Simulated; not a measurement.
# HF/3-21G run of SnH2IF (SMILES [F][SnH2][I])

Aim: the vertical ionisation energy of SnH2IF at HF/3-21G, from 2 runs. 

The results are computed with an electronic-structure code.

72 further runs of the same task are left out: 3 that didn't finish, 69 set aside as unsound or not needed. Runs told in other sessions of the task aren't counted.

## 1. The molecule

SnH2IF has 5 atoms, charge 0, and is taken as a singlet. SMILES: `[F][SnH2][I]`. The shape is that of a PBE0-D4/def2-TZVP optimisation.

Bond lengths: F1–Sn2 1.918 Å, Sn2–I3 2.658 Å, Sn2–H4 1.697 Å, Sn2–H5 1.697 Å. Angles: F1–Sn2–I3 105.7°, F1–Sn2–H4 105.3°, F1–Sn2–H5 105.3°, I3–Sn2–H4 110.5°, I3–Sn2–H5 110.5°, H4–Sn2–H5 118.5°.

## 2. A single-point energy at HF/3-21G

Contents of input.yaml:

```yaml
crystal:
  periodic: [false, false, false]
  atoms:
    - {symbol: F, position_ang: [-0.963700, 0.032500, 1.587200]}
    - {symbol: Sn, position_ang: [-0.104500, 0.137500, -0.123900]}
    - {symbol: I, position_ang: [1.905600, -1.598700, -0.028800]}
    - {symbol: H, position_ang: [-1.274300, -0.369700, -1.244300]}
    - {symbol: H, position_ang: [0.486900, 1.724800, -0.231400]}
basis:
  gaussian:
    orbitals: 3-21G-spherical.json
accuracy: high
output:
  orbitals: {seedname: orbitals}
hamiltonian:
  xc: hf
```

The basis set 3-21G is read from a file made from the Basis Set Exchange's data (not shown).

Run with:

```sh
$ dft run input.yaml --threads 1 --pin off --max-ram 2610MiB --events-out events.jsonl --progress --plain --runs-dir runs
```

Standard output:

```text
Warning: RAYON_NUM_THREADS=1 ignored (pool sized by the plan → 1); use --threads N
Functional definition: HF
  name "HF"
  exchange = exact_x
  correlation = 0
1493 factors; integrals over basis functions are off by at most 1.6e-7 eV
mean field evaluation 1: about -353302.4765 eV, gradient 2.9e1 eV
mean field evaluation 2: about -353302.6334 eV, gradient 2.9e1 eV
mean field evaluation 4: about -353304.4677 eV, gradient 1.4e0 eV
mean field evaluation 8: about -353304.4894 eV, gradient 1.2e-1 eV
mean field evaluation 16: about -353304.4895 eV, gradient 1.5e-8 eV
mean field -353304.48953329 eV, -12983.7005119643 hartree, gradient 1.5e-8 eV, S^2 0.000000; 0 other end points of the search recorded, 0 dependent functions left out
reference -353304.48953329 eV, -12983.7005119643 hartree; 57, 57 occupied and 18, 18 virtual orbitals, 1493 factors
Total energy: -353304.48953329 eV, -12983.7005119643 hartree
```

It took 3.9 s on 1 thread of Arm Neoverse V1, shared host; peak memory 0.26 GiB.

## 3. The doublet cation

Contents of job.yaml:

```yaml
crystal:
  periodic: [false, false, false]
  atoms:
    - symbol: F
      position_ang: [-0.963700, 0.032500, 1.587200]
    - symbol: Sn
      position_ang: [-0.104500, 0.137500, -0.123900]
    - symbol: I
      position_ang: [1.905600, -1.598700, -0.028800]
    - symbol: H
      position_ang: [-1.274300, -0.369700, -1.244300]
    - symbol: H
      position_ang: [0.486900, 1.724800, -0.231400]
basis:
  gaussian:
    orbitals: 3-21G-spherical.json
total_charge: 1
magnetization:
  spin_polarized: true
  initial_magnetization: 1
hamiltonian:
  xc: hf
accuracy: high
output: {orbitals: {seedname: orbitals}}
```

The basis set 3-21G is read from a file made from the Basis Set Exchange's data (not shown).

Run with:

```sh
$ dft run job.yaml --threads 1 --pin off --max-ram 2610MiB --events-out events.jsonl --progress --plain --runs-dir runs
```

Standard output, shortened:

```text
Warning: RAYON_NUM_THREADS=1 ignored (pool sized by the plan → 1); use --threads N
Functional definition: HF
  name "HF"
[...]
1493 factors; integrals over basis functions are off by at most 1.6e-7 eV
[...]
mean field -353295.01733157 eV, -12983.3524149713 hartree, gradient 2.6e-8 eV, S^2 0.752399; 3 other end points of the search recorded, 0 dependent functions left out
reference -353295.01733157 eV, -12983.3524149713 hartree; 57, 56 occupied and 18, 19 virtual orbitals, 1493 factors
Total energy: -353295.01733157 eV, -12983.3524149713 hartree
```

It took 21 s on 1 thread of Arm Neoverse V1, shared host; peak memory 0.41 GiB.

## 4. What came out

Level: HF/3-21G.

```
                                          quantity            value
                      singlet SnH2IF: total energy  -12983.70051 Eh
                       singlet SnH2IF: HOMO energy        -10.38 eV
                       singlet SnH2IF: LUMO energy          1.95 eV
                     singlet SnH2IF: HOMO–LUMO gap         12.34 eV
                      doublet cation: total energy  -12983.35241 Eh
doublet cation: HOMO energy (highest over α and β)        -17.25 eV
 doublet cation: LUMO energy (lowest over α and β)         -8.61 eV
                              doublet cation: ⟨S²⟩            0.752
vertical ionisation energy (to the doublet cation)         9.472 eV
```

What this shows: The vertical ionisation energy comes to 9.47 eV (218 kcal/mol). The negative HOMO energy of the first species, 10.38 eV, lies 0.91 eV above that difference. Relativity is left out (singlet SnH2IF) although the molecule holds a heavy atom. Relativity is left out (doublet cation) although the molecule holds a heavy atom.
